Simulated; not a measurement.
# Ga: properties of a relaxed candidate, part 2 of 2

The task, for Ga: compute bands, density of states and charges, tighten the relaxation, compute its phonons and get its elastic tensor.

DFT PBE, scalar-relativistic, plane waves, PAW. Earlier steps stand in the parts before.

### 4 Phonons on a q mesh

input.yaml

```yaml
crystal:
  lattice:
    - [2.7211143289, 0.0, 0.0]
    - [0.0, 2.7211143289, 0.0]
    - [0.0, 0.0, 2.7212951603]
  atoms:
    - { symbol: Ga, position: [0.5, 0.5, 0.5] }
basis:
  ecutwfc: 420
kpoints:
  mp_grid: { grid: [20, 20, 20] }
hamiltonian:
  xc: pbe
scf:
  occupations: { method: fermi_dirac, width: 0.15 }
output:
  eigenvalues: true
phonons:
  method: dfpt
  eigenvectors: true
  qmesh: [4, 4, 4]
  temperatures: { t_max: 1000, t_step: 100 }
  qpath:
    path:
      - [[0.0, 0.0, 0.0], [0.0, 0.49998892, 0.0], [0.49998892, 0.49998892, 0.0], [0.0, 0.0, 0.0], [0.49998892, 0.49998892, 0.50002215], [0.0, 0.49998892, 0.0]]
      - [[0.49998892, 0.49998892, 0.50002215], [0.49998892, 0.49998892, 0.0]]
    npoints: 8
```

Launch:

```sh
$ dft run input.yaml --threads 1 --pin off --max-ram 2560MiB --backend cpu --events-out ev --progress --plain --runs-dir out
```

The log of the run:

```text
Warning: RAYON_NUM_THREADS=1 ignored (pool sized by the plan → 1); use --threads N
[... 8 set-up lines as earlier in the session ...]
Crystal: 1 atoms, lattice volume = 20.150 Å³
Basis set: ecut = 420 eV, 389 PW (Γ), exchange–correlation on 40×40×40 points (8 copies of the dense FFT grid, shifted against one another)
Bands: 11, of which v1, the nominal top of the filled ones, is band 7 counted from 1 (6 counted from 0)
[... 1 set-up line as earlier in the session ...]
k-points: 726 of 8000
[... 6 set-up lines as earlier in the session ...]
SCF iter   1: F=—  HF=-3782.955586 eV  |F-HF|=—  |Δ(HF+E_count)|=         —  Δρ=8.15e-4  dr2=1.03e-4  ethr=1.77e-3  ⟨swp⟩=5.0  Hψ=46461  notcnv=0
preconditioner: auto → none  [metal: Δε(μ)=0.030 eV  Ē_g=21.515 eV  σ=0.150 eV  W_gap=0.05  n_scr=6 (ndim 8)  ℏωp=29.8 eV  f_vac=0.000  D(μ)=0.47/eV (n_scr^D=0)  sad-step TF]
SCF iter   2: F=—  HF=-3782.955400 eV  |F-HF|=—  |Δ(HF+E_count)|=   1.86e-4  Δρ=4.17e-4  dr2=9.78e-6  ethr=7.92e-7  ⟨swp⟩=2.0  Hψ=17817  notcnv=0
SCF iter   3: F=—  HF=-3782.955404 eV  |F-HF|=—  |Δ(HF+E_count)|=   4.30e-6  Δρ=2.25e-4  dr2=3.47e-6  ethr=7.53e-8  ⟨swp⟩=2.0  Hψ=12036  notcnv=0
SCF iter   4: F=—  HF=-3782.955411 eV  |F-HF|=—  |Δ(HF+E_count)|=   7.13e-6  Δρ=4.04e-5  dr2=1.44e-7  ethr=2.67e-8  ⟨swp⟩=2.0  Hψ=12715  notcnv=0
SCF iter   5: F=—  HF=-3782.955413 eV  |F-HF|=—  |Δ(HF+E_count)|=   1.92e-6  Δρ=6.74e-6  dr2=3.14e-9  ethr=1.11e-9  ⟨swp⟩=2.0  Hψ=12716  notcnv=0
SCF iter   6: F=—  HF=-3782.955413 eV  |F-HF|=—  |Δ(HF+E_count)|=  9.29e-10  Δρ=2.25e-6  dr2=4.92e-10  ethr=2.42e-11  ⟨swp⟩=2.2  Hψ=12548  notcnv=0
SCF iter   7: F=—  HF=-3782.955413 eV  |F-HF|=—  |Δ(HF+E_count)|=  2.55e-10  Δρ=7.28e-7  dr2=5.47e-11  ethr=3.78e-12  ⟨swp⟩=2.0  Hψ=11574  notcnv=0
SCF iter   8: F=-3782.955413 eV  HF=-3782.955413 eV  |F-HF|=4.55e-13  |Δ(HF+E_count)|=  3.41e-11  Δρ=6.95e-8  dr2=5.35e-13  ethr=1.00e-12  ⟨swp⟩=5.1  Hψ=29937  notcnv=0
SCF 1 converged in 8 iterations: F = -3782.955413 eV  dr2 = 5.35e-13
NSCF: frozen V_eff on 726 k-points
WARN: eigensolver did not converge in 7 slots of this pass, the one above among them; of largest residual over every band (k=98): 1 band(s) unlocked (lowest unlocked band 10, counted from 0; max residual 6.41e-4 eV among the unlocked bands, 6.41e-4 eV over every band); of lowest unlocked band (k=98): band 10
NSCF: frozen V_eff on 1331 k-points
DFPT response loops at q = (0, 0, 0) (fractional): preconditioner auto → Kerker (q_TF=auto, 2.536 Å⁻¹) (partly filled bands, converged f_vac=0.000); β = 1.00, the filter's whole step (`scf.mixing.beta` (0.50) is not read by the response loops under this deck's `scf.mixing.preconditioner`; to damp them name `kerker` or `kerker_dos`, under which they read `scf.mixing.beta`, and type it under 1.00, their step now; both keys bind the ground state too); Broyden in place of MSR1
NSCF: frozen V_eff on 4840 k-points
DFPT response loops at q = (0, 0, 0.25) (fractional): mixed as the last ones told, above
NSCF: frozen V_eff on 2662 k-points
DFPT response loops at q = (0, 0, -0.5) (fractional): mixed as the last ones told, above
NSCF: frozen V_eff on 4840 k-points
DFPT response loops at q = (0, 0.25, 0) (fractional): mixed as the last ones told, above
NSCF: frozen V_eff on 8800 k-points
DFPT response loops at q = (0, 0.25, 0.25) (fractional): mixed as the last ones told, above
phonons.qmesh, q = [0.0000, 0.2500, 0.2500]: its response loops start from zero, take more passes and end by a threshold: the memory limit or budget leaves too little room for the subspace of the ground state's own states beside the solves, or none could be made (phonons.method)
NSCF: frozen V_eff on 4840 k-points
DFPT response loops at q = (0, 0.25, -0.5) (fractional): mixed as the last ones told, above
NSCF: frozen V_eff on 2662 k-points
DFPT response loops at q = (0, -0.5, 0) (fractional): mixed as the last ones told, above
NSCF: frozen V_eff on 4840 k-points
DFPT response loops at q = (0, -0.5, 0.25) (fractional): mixed as the last ones told, above
NSCF: frozen V_eff on 2662 k-points
DFPT response loops at q = (0, -0.5, -0.5) (fractional): mixed as the last ones told, above
NSCF: frozen V_eff on 8800 k-points
Step cancelled. What follows is not a result of the run: it is the report of the last solve that finished, which converged after 8 SCF iterations.
Free energy (F): -3782.955413 eV
Harris-Foulkes:  -3782.955413 eV  (|F-HF|=4.55e-13)
Internal energy: -3782.920567 eV  (E = F + TS)
E sigma→0 (E₀):  -3782.937990 eV
Entropy (-TS):   -0.034846 eV (-34.846 meV/atom)
Fermi energy:    8.631057 eV
--- Per-component energies (eV) ---
  E_band       = -48.151735
  E_kinetic    = 114.604655
  E_local      = -1870.959746  (includes V_loc(G=0)·N_el)
  E_nonlocal   = 421.959726
  E_hartree    = 874.805261
  E_xc         = -69.255449
  E_vxc        = -57.988503  (∫ρ·V_xc dr)
  E_paw        = -1985.380663  (= ΣΔE_a)
  E_vpaw       = -405.378330  (= ΣTr[D̂ρ^β])
  E_aug_tail   = -0.000102  (compensation charges beyond the density's cutoff)
  E_ewald      = -1268.694249
  E_smearing   = -0.034846  (= −TS)
  E_closure    = -0.000000  (closes the sum)
  Σ components = -3782.955413   (vs F -3782.955413, Δ=0.00e0)
--- Band table (eV; the first three rows and the last of 726) ---
  k-point 0: bands = ["-6.4562", "-6.4561", "-5.9474", "-5.9474", "-5.9473", "-1.9042", "17.5366", "17.5393", "17.5393", "20.3886", "20.3901"]
  k-point 1: bands = ["-6.4552", "-6.4476", "-5.9508", "-5.9508", "-5.9470", "-1.8538", "16.6389", "17.5918", "17.5918", "20.4325", "21.0911"]
  k-point 2: bands = ["-6.4525", "-6.4231", "-5.9609", "-5.9609", "-5.9462", "-1.7023", "15.0434", "17.7481", "17.7481", "20.5594", "21.8635"]
  k-point 725: bands = ["-6.2814", "-6.2814", "-6.2814", "-5.8040", "-5.8039", "11.2343", "11.2343", "11.2351", "12.3273", "16.7788", "16.7793"]
End of that report.
Error: SIGTERM received: cancelled by the caller ahead of an NSCF pass
```

Run time: 14 min. Hardware: 1 thread of Arm Neoverse V2, shared host.

The run hit its time limit, so its numbers aren't used.

### 5 Strained cells: the elastic tensor

input.yaml

```yaml
crystal:
  lattice:
    - [2.7211143289, 0.0, 0.0]
    - [0.0, 2.7211143289, 0.0]
    - [0.0, 0.0, 2.7212951603]
  atoms:
    - { symbol: Ga, position: [0.5, 0.5, 0.5] }
basis:
  ecutwfc: 420
kpoints:
  mp_grid: { grid: [20, 20, 20] }
hamiltonian:
  xc: pbe
scf:
  occupations: { method: fermi_dirac, width: 0.15 }
output:
  forces: true
  stress: true
  eigenvalues: true
elastic:
  mode: relaxed_ion
  amplitude: 0.005
```

Launch:

```sh
$ dft run input.yaml --threads 1 --pin off --max-ram 2560MiB --backend cpu --events-out ev --progress --plain --runs-dir out
```

The log of the run:

```text
Warning: RAYON_NUM_THREADS=1 ignored (pool sized by the plan → 1); use --threads N
[... 8 set-up lines as earlier in the session ...]
Crystal: 1 atoms, lattice volume = 20.150 Å³
Basis set: ecut = 420 eV, 389 PW (Γ), exchange–correlation on 40×40×40 points (8 copies of the dense FFT grid, shifted against one another)
Bands: 11, of which v1, the nominal top of the filled ones, is band 7 counted from 1 (6 counted from 0)
[... 2 set-up lines as earlier in the session ...]
k-points: 726 of 8000
[... 6 set-up lines as earlier in the session ...]
SCF iter   1: F=—  HF=-3782.955590 eV  |F-HF|=—  |Δ(HF+E_count)|=         —  Δρ=8.15e-4  dr2=1.03e-4  ethr=1.77e-3  ⟨swp⟩=5.0  Hψ=46461  notcnv=0
preconditioner: auto → none  [metal: Δε(μ)=0.030 eV  Ē_g=21.515 eV  σ=0.150 eV  W_gap=0.05  n_scr=6 (ndim 8)  ℏωp=29.8 eV  f_vac=0.000  D(μ)=0.47/eV (n_scr^D=0)  sad-step TF]
SCF iter   2: F=—  HF=-3782.955404 eV  |F-HF|=—  |Δ(HF+E_count)|=   1.86e-4  Δρ=4.17e-4  dr2=9.78e-6  ethr=7.92e-7  ⟨swp⟩=2.0  Hψ=17816  notcnv=0
SCF iter   3: F=—  HF=-3782.955404 eV  |F-HF|=—  |Δ(HF+E_count)|=   3.25e-7  Δρ=2.25e-4  dr2=3.47e-6  ethr=7.53e-8  ⟨swp⟩=2.0  Hψ=12030  notcnv=0
SCF iter   4: F=—  HF=-3782.955411 eV  |F-HF|=—  |Δ(HF+E_count)|=   6.94e-6  Δρ=4.05e-5  dr2=1.44e-7  ethr=2.67e-8  ⟨swp⟩=2.0  Hψ=12715  notcnv=0
SCF iter   5: F=—  HF=-3782.955413 eV  |F-HF|=—  |Δ(HF+E_count)|=   1.98e-6  Δρ=6.72e-6  dr2=3.12e-9  ethr=1.11e-9  ⟨swp⟩=2.0  Hψ=12716  notcnv=0
SCF iter   6: F=—  HF=-3782.955413 eV  |F-HF|=—  |Δ(HF+E_count)|=  9.26e-10  Δρ=2.24e-6  dr2=4.89e-10  ethr=2.40e-11  ⟨swp⟩=2.2  Hψ=12553  notcnv=0
SCF iter   7: F=—  HF=-3782.955413 eV  |F-HF|=—  |Δ(HF+E_count)|=  2.53e-10  Δρ=7.26e-7  dr2=5.44e-11  ethr=3.76e-12  ⟨swp⟩=2.0  Hψ=11572  notcnv=0
SCF iter   8: F=—  HF=-3782.955413 eV  |F-HF|=—  |Δ(HF+E_count)|=  2.77e-11  Δρ=6.81e-8  dr2=5.11e-13  ethr=4.18e-13 (applied; sched 1.00e-12)  ⟨swp⟩=2.0  Hψ=11869  notcnv=0
SCF iter   9: F=-3782.955413 eV  HF=-3782.955413 eV  |F-HF|=4.55e-13  |Δ(HF+E_count)|=  4.55e-13  Δρ=1.27e-8  dr2=1.71e-14  ethr=1.00e-12  ⟨swp⟩=4.2  Hψ=25432  notcnv=0
SCF 1 converged in 9 iterations: F = -3782.955413 eV  dr2 = 1.71e-14
Crystal: 1 atoms, lattice volume = 19.948 Å³
Symmetry: 8 space group operations
k-points: 1331 of 8000
[... 2 set-up lines as earlier in the session ...]
iter 1 solved again at ethr=9.44e-7 eV; its pass at ethr=3.10e-3 eV (dr2=1.23e-4 eV) is discarded
[... 1 line left out ...]
preconditioner: auto → none  [metal: Δε(μ)=0.012 eV  Ē_g=21.561 eV  σ=0.150 eV  W_gap=0.02  n_scr=6 (ndim 8)  ℏωp=30.0 eV  f_vac=0.000  D(μ)=0.47/eV (n_scr^D=0)]
[... 6 lines left out ...]
SCF 2 converged in 7 iterations: F = -3782.954770 eV  dr2 = 1.01e-14
Crystal: 1 atoms, lattice volume = 20.351 Å³
[... 2 lines left out ...]
preconditioner: auto → none  [metal: Δε(μ)=0.003 eV  Ē_g=21.427 eV  σ=0.150 eV  W_gap=0.01  n_scr=6 (ndim 8)  ℏωp=29.7 eV  f_vac=0.000  D(μ)=0.48/eV (n_scr^D=0)]
[... 6 lines left out ...]
SCF 3 converged in 7 iterations: F = -3782.954838 eV  dr2 = 5.02e-15
Crystal: 1 atoms, lattice volume = 20.250 Å³
[... 1 line left out ...]
preconditioner: auto → none  [metal: Δε(μ)=0.003 eV  Ē_g=21.461 eV  σ=0.150 eV  W_gap=0.00  n_scr=6 (ndim 8)  ℏωp=29.8 eV  f_vac=0.000  D(μ)=0.47/eV (n_scr^D=0)]
[... 5 lines left out ...]
SCF 4 converged in 6 iterations: F = -3782.955266 eV  dr2 = 9.54e-16
Crystal: 1 atoms, lattice volume = 20.049 Å³
[... 1 line left out ...]
preconditioner: auto → none  [metal: Δε(μ)=0.003 eV  Ē_g=21.532 eV  σ=0.150 eV  W_gap=0.01  n_scr=6 (ndim 8)  ℏωp=29.9 eV  f_vac=0.000  D(μ)=0.47/eV (n_scr^D=0)]
[... 4 lines left out ...]
SCF 5 converged in 5 iterations: F = -3782.955256 eV  dr2 = 5.02e-15
[... 8 lines left out ...]
SCF 6 converged in 7 iterations: F = -3782.954777 eV  dr2 = 1.11e-14
[... 2 lines left out ...]
preconditioner: auto → none  [metal: Δε(μ)=0.004 eV  Ē_g=21.427 eV  σ=0.150 eV  W_gap=0.01  n_scr=6 (ndim 8)  ℏωp=29.7 eV  f_vac=0.000  D(μ)=0.48/eV (n_scr^D=0)]
[... 6 lines left out ...]
SCF 7 converged in 7 iterations: F = -3782.954832 eV  dr2 = 4.76e-15
[... 1 line left out ...]
preconditioner: auto → none  [metal: Δε(μ)=0.004 eV  Ē_g=21.461 eV  σ=0.150 eV  W_gap=0.01  n_scr=6 (ndim 8)  ℏωp=29.8 eV  f_vac=0.000  D(μ)=0.47/eV (n_scr^D=0)]
[... 5 lines left out ...]
SCF 8 converged in 6 iterations: F = -3782.955263 eV  dr2 = 9.61e-16
[... 1 line left out ...]
preconditioner: auto → none  [metal: Δε(μ)=0.003 eV  Ē_g=21.532 eV  σ=0.150 eV  W_gap=0.00  n_scr=6 (ndim 8)  ℏωp=29.9 eV  f_vac=0.000  D(μ)=0.47/eV (n_scr^D=0)]
[... 4 lines left out ...]
SCF 9 converged in 5 iterations: F = -3782.955260 eV  dr2 = 5.56e-15
Crystal: 1 atoms, lattice volume = 20.149 Å³
Symmetry: 4 space group operations
k-points: 2222 of 8000
[... 2 lines left out ...]
preconditioner: auto → none  [metal: Δε(μ)=0.001 eV  Ē_g=21.496 eV  σ=0.150 eV  W_gap=0.00  n_scr=6 (ndim 8)  ℏωp=29.8 eV  f_vac=0.000  D(μ)=0.47/eV (n_scr^D=0)]
[... 6 lines left out ...]
SCF 10 converged in 7 iterations: F = -3782.955461 eV  dr2 = 4.03e-15
[... 2 lines left out ...]
preconditioner: auto → none  [metal: Δε(μ)=0.000 eV  Ē_g=21.496 eV  σ=0.150 eV  W_gap=0.00  n_scr=6 (ndim 8)  ℏωp=29.8 eV  f_vac=0.000  D(μ)=0.47/eV (n_scr^D=0)]
[... 5 lines left out ...]
SCF 11 converged in 6 iterations: F = -3782.955461 eV  dr2 = 2.30e-14
[... 1 line left out ...]
preconditioner: auto → none  [metal: Δε(μ)=0.004 eV  Ē_g=21.496 eV  σ=0.150 eV  W_gap=0.01  n_scr=6 (ndim 8)  ℏωp=29.8 eV  f_vac=0.000  D(μ)=0.47/eV (n_scr^D=0)]
[... 4 lines left out ...]
SCF 12 converged in 5 iterations: F = -3782.955424 eV  dr2 = 6.75e-15
[... 5 lines left out ...]
SCF 13 converged in 5 iterations: F = -3782.955424 eV  dr2 = 6.57e-15
k-points: 1221 of 8000
[... 2 lines left out ...]
preconditioner: auto → none  [metal: Δε(μ)=0.012 eV  Ē_g=21.496 eV  σ=0.150 eV  W_gap=0.02  n_scr=6 (ndim 8)  ℏωp=29.8 eV  f_vac=0.000  D(μ)=0.47/eV (n_scr^D=0)]
[... 6 lines left out ...]
SCF 14 converged in 7 iterations: F = -3782.955461 eV  dr2 = 3.83e-15
[... 7 lines left out ...]
SCF 15 converged in 6 iterations: F = -3782.955461 eV  dr2 = 2.30e-14
SCF iter   1: F=—  HF=-3782.955408 eV  |F-HF|=—  |Δ(HF+E_count)|=         —  Δρ=1.00e-4  dr2=4.15e-8  ethr=1.00e-12  ⟨swp⟩=8.6  Hψ=110597  notcnv=0  defer=16
preconditioner: auto → none  [metal: Δε(μ)=0.005 eV  Ē_g=21.496 eV  σ=0.150 eV  W_gap=0.01  n_scr=6 (ndim 8)  ℏωp=29.8 eV  f_vac=0.000  D(μ)=0.47/eV (n_scr^D=0)]
SCF iter   2: F=—  HF=-3782.955420 eV  |F-HF|=—  |Δ(HF+E_count)|=   1.22e-5  Δρ=5.01e-5  dr2=1.04e-8  ethr=1.00e-12  ⟨swp⟩=2.0  Hψ=25325  notcnv=0  defer=16
SCF iter   3: F=—  HF=-3782.955424 eV  |F-HF|=—  |Δ(HF+E_count)|=   4.07e-6  Δρ=3.79e-7  dr2=1.95e-11  ethr=1.00e-12  ⟨swp⟩=2.0  Hψ=20955  notcnv=0  defer=16
SCF iter   4: F=—  HF=-3782.955424 eV  |F-HF|=—  |Δ(HF+E_count)|=  1.14e-11  Δρ=4.45e-8  dr2=1.42e-13  ethr=1.50e-13 (applied; sched 1.00e-12)  ⟨swp⟩=2.0  Hψ=21305  notcnv=0  defer=16
SCF iter   5: F=-3782.955424 eV  HF=-3782.955424 eV  |F-HF|=4.55e-13  |Δ(HF+E_count)|=  9.09e-13  Δρ=7.11e-9  dr2=6.61e-15  ethr=1.00e-12  ⟨swp⟩=4.0  Hψ=41968  notcnv=0
SCF 16 converged in 5 iterations: F = -3782.955424 eV  dr2 = 6.61e-15
SCF iter   1: F=—  HF=-3782.955408 eV  |F-HF|=—  |Δ(HF+E_count)|=         —  Δρ=1.00e-4  dr2=4.15e-8  ethr=1.00e-12  ⟨swp⟩=8.7  Hψ=112984  notcnv=0  defer=18
SCF iter   2: F=—  HF=-3782.955420 eV  |F-HF|=—  |Δ(HF+E_count)|=   1.22e-5  Δρ=5.01e-5  dr2=1.04e-8  ethr=1.00e-12  ⟨swp⟩=2.0  Hψ=25327  notcnv=0  defer=18
SCF iter   3: F=—  HF=-3782.955424 eV  |F-HF|=—  |Δ(HF+E_count)|=   4.07e-6  Δρ=3.78e-7  dr2=1.94e-11  ethr=1.00e-12  ⟨swp⟩=2.0  Hψ=20949  notcnv=0  defer=18
SCF iter   4: F=—  HF=-3782.955424 eV  |F-HF|=—  |Δ(HF+E_count)|=  1.27e-11  Δρ=4.46e-8  dr2=1.43e-13  ethr=1.50e-13 (applied; sched 1.00e-12)  ⟨swp⟩=2.0  Hψ=21307  notcnv=0  defer=21
SCF iter   5: F=-3782.955424 eV  HF=-3782.955424 eV  |F-HF|=1.82e-12  |Δ(HF+E_count)|=  9.09e-13  Δρ=7.05e-9  dr2=6.46e-15  ethr=1.00e-12  ⟨swp⟩=4.0  Hψ=41984  notcnv=0
SCF 17 converged in 5 iterations: F = -3782.955424 eV  dr2 = 6.46e-15
SCF converged after 9 iterations
Free energy (F): -3782.955413 eV
Harris-Foulkes:  -3782.955413 eV  (|F-HF|=4.55e-13)
Internal energy: -3782.920567 eV  (E = F + TS)
E sigma→0 (E₀):  -3782.937990 eV
Entropy (-TS):   -0.034846 eV (-34.846 meV/atom)
Fermi energy:    8.631057 eV
--- Per-component energies (eV) ---
  E_band       = -48.151754
  E_kinetic    = 114.604653
  E_local      = -1870.959766  (includes V_loc(G=0)·N_el)
  E_nonlocal   = 421.959724
  E_hartree    = 874.805279
  E_xc         = -69.255448
  E_vxc        = -57.988502  (∫ρ·V_xc dr)
  E_paw        = -1985.380658  (= ΣΔE_a)
  E_vpaw       = -405.378327  (= ΣTr[D̂ρ^β])
  E_aug_tail   = -0.000102  (compensation charges beyond the density's cutoff)
  E_ewald      = -1268.694249
  E_smearing   = -0.034846  (= −TS)
  E_closure    = -0.000000  (closes the sum)
  Σ components = -3782.955413   (vs F -3782.955413, Δ=0.00e0)
--- Forces (eV/Å), atoms counted from 1 ---
  atom   1  Ga     0.00000000     0.00000000     0.00000000
  max |Σ_I F_I| component: 0.00e0 eV/Å
--- Stress (GPa, compression-positive) ---
        0.001257       0.000000       0.000000
        0.000000       0.001257       0.000000
        0.000000       0.000000      -0.003800
  P = ⅓ Tr σ = -0.0004 GPa (-0.004 kbar)
--- Band table (eV; the first three rows and the last of 726) ---
  k-point 0: bands = ["-6.4562", "-6.4561", "-5.9474", "-5.9474", "-5.9473", "-1.9042", "17.5366", "17.5393", "17.5393", "20.3886", "20.3901"]
  k-point 1: bands = ["-6.4552", "-6.4476", "-5.9508", "-5.9508", "-5.9470", "-1.8538", "16.6389", "17.5918", "17.5918", "20.4325", "21.0911"]
  k-point 2: bands = ["-6.4525", "-6.4231", "-5.9609", "-5.9609", "-5.9462", "-1.7023", "15.0434", "17.7481", "17.7481", "20.5594", "21.8635"]
  k-point 725: bands = ["-6.2814", "-6.2814", "-6.2814", "-5.8040", "-5.8039", "11.2343", "11.2343", "11.2351", "12.3273", "16.7788", "16.7793"]
--- Elastic constants: 4 strain directions × 4 members + reference (group order 16) ---
  dense FFT box of the reference and of every strained cell: 20×20×20
  strains applied: 11, 33, 23, 12; error gains: componentwise 1.00 (the most a stress slope's error grows in a printed constant), spectral 1.41 (1 for all six strains in a standard setting)
  C = ∂σ_k/∂η_j (tension-positive GPa; Voigt order 11 22 33 23 13 12):
        96.474     19.641     19.651      0.000      0.000     -0.000
        19.641     96.474     19.651      0.000      0.000     -0.000
        19.646     19.646     96.385      0.000      0.000     -0.000
         0.000      0.000      0.000     -7.704     -0.000      0.000
         0.000      0.000      0.000     -0.000     -7.704      0.000
         0.000      0.000      0.000      0.000      0.000     -7.719
  reference stress σ⁰ (GPa):     -0.001     -0.001      0.004     -0.000     -0.000     -0.000
  C* (energy form; C + prestress term) asymmetry max|C*_kj − C*_jk| = 5.870e-4 GPa — a small one proves nothing (zero by symmetry where the batch's group is 432, −43m or m−3m); a large one is finite-difference/SCF noise where every solve meets its electron count
  moduli (Voigt/Reuss/Hill, GPa): K = 45.25/45.25/45.25   G = 10.73/-14.83/-2.05   E = -6.24   ν = 0.523
  mechanically stable: NO (min eigenvalue of sym C = -7.72 GPa)
  strain η (Voigt 11):  stress-route row diagonal C_11 = 96.47 GPa, energy-path curvature d²(F+E_count+ΔE)/dδ²/Ω₀ = 96.60 GPa
    cells at ±δ against ±2δ: C11 96.57 and 96.87 GPa, apart by 0.31 % of the column's largest entry
         δ    σ_11 (GPa)             F (eV)   n_scf  n_hpsi   n_pw
    -1.000e-2      -1.0452       -3782.9547695       7  285922    405   relax 0 steps, max|allowed force component| 0.00e0 eV/Å
    -5.000e-3      -0.5032       -3782.9552561       5  278686    413   relax 0 steps, max|allowed force component| 0.00e0 eV/Å
     5.000e-3       0.4626       -3782.9552657       6  291408    413   relax 0 steps, max|allowed force component| 0.00e0 eV/Å
     1.000e-2       0.8923       -3782.9548379       7  275901    413   relax 0 steps, max|allowed force component| 0.00e0 eV/Å
  strain η (Voigt 33):  stress-route row diagonal C_33 = 96.38 GPa, energy-path curvature d²(F+E_count+ΔE)/dδ²/Ω₀ = 96.51 GPa
    cells at ±δ against ±2δ: C33 96.49 and 96.79 GPa, apart by 0.31 % of the column's largest entry
         δ    σ_33 (GPa)             F (eV)   n_scf  n_hpsi   n_pw
    -1.000e-2      -1.0391       -3782.9547765       7  155708    405   relax 0 steps, max|allowed force component| 0.00e0 eV/Å
    -5.000e-3      -0.4976       -3782.9552595       5  151755    413   relax 0 steps, max|allowed force component| 0.00e0 eV/Å
     5.000e-3       0.4673       -3782.9552625       6  158526    413   relax 0 steps, max|allowed force component| 0.00e0 eV/Å
     1.000e-2       0.8966       -3782.9548320       7  150042    413   relax 0 steps, max|allowed force component| 0.00e0 eV/Å
  strain η (Voigt 23):  stress-route row diagonal C_44 = -7.70 GPa, energy-path curvature d²(F+E_count+ΔE)/dδ²/Ω₀ = -7.59 GPa
    cells at ±δ against ±2δ: C44 -7.71 and -7.72 GPa, apart by 0.17 % of the column's largest entry
         δ    σ_23 (GPa)             F (eV)   n_scf  n_hpsi   n_pw
    -1.000e-2       0.0772       -3782.9554605       7  450685    409   relax 0 steps, max|allowed force component| 0.00e0 eV/Å
    -5.000e-3       0.0385       -3782.9554244       5  439022    413   relax 0 steps, max|allowed force component| 0.00e0 eV/Å
     5.000e-3      -0.0385       -3782.9554244       5  434297    413   relax 0 steps, max|allowed force component| 0.00e0 eV/Å
     1.000e-2      -0.0772       -3782.9554605       6  430116    409   relax 0 steps, max|allowed force component| 0.00e0 eV/Å
  strain η (Voigt 12):  stress-route row diagonal C_66 = -7.72 GPa, energy-path curvature d²(F+E_count+ΔE)/dδ²/Ω₀ = -7.60 GPa
    cells at ±δ against ±2δ: C66 -7.72 and -7.73 GPa, apart by 0.16 % of the column's largest entry
         δ    σ_12 (GPa)             F (eV)   n_scf  n_hpsi   n_pw
    -1.000e-2       0.0773       -3782.9554606       7  273916    409   relax 0 steps, max|allowed force component| 0.00e0 eV/Å
    -5.000e-3       0.0386       -3782.9554243       5  240753    413   relax 0 steps, max|allowed force component| 0.00e0 eV/Å
     5.000e-3      -0.0386       -3782.9554243       5  238256    413   relax 0 steps, max|allowed force component| 0.00e0 eV/Å
     1.000e-2      -0.0773       -3782.9554606       6  235881    409   relax 0 steps, max|allowed force component| 0.00e0 eV/Å
```

Run time: 3.8 min. Hardware: 1 thread of Arm Neoverse V2, shared host; peak memory 0.79 GiB.

### 6 Outcome

What follows sums up all 2 parts.

| quantity | value |
| --- | --- |
| gap | none (metal) |
| states at the Fermi level | 0.48 per eV per cell |
| Bader charges | Ga +0.00 e |
| C11, C12, C44 (relaxed-ion) | 96, 20, -8 GPa |

**Reading.** Bands cross the Fermi level: a metal at this level of theory. Of the projected weight within 0.25 eV of the Fermi level, the largest part is Ga 4p (86 %). A negative eigenvalue (-7.7 GPa) of the relaxed-ion tensor marks a strain that the crystal does not resist. For a metal these values are sensitive to the k mesh.
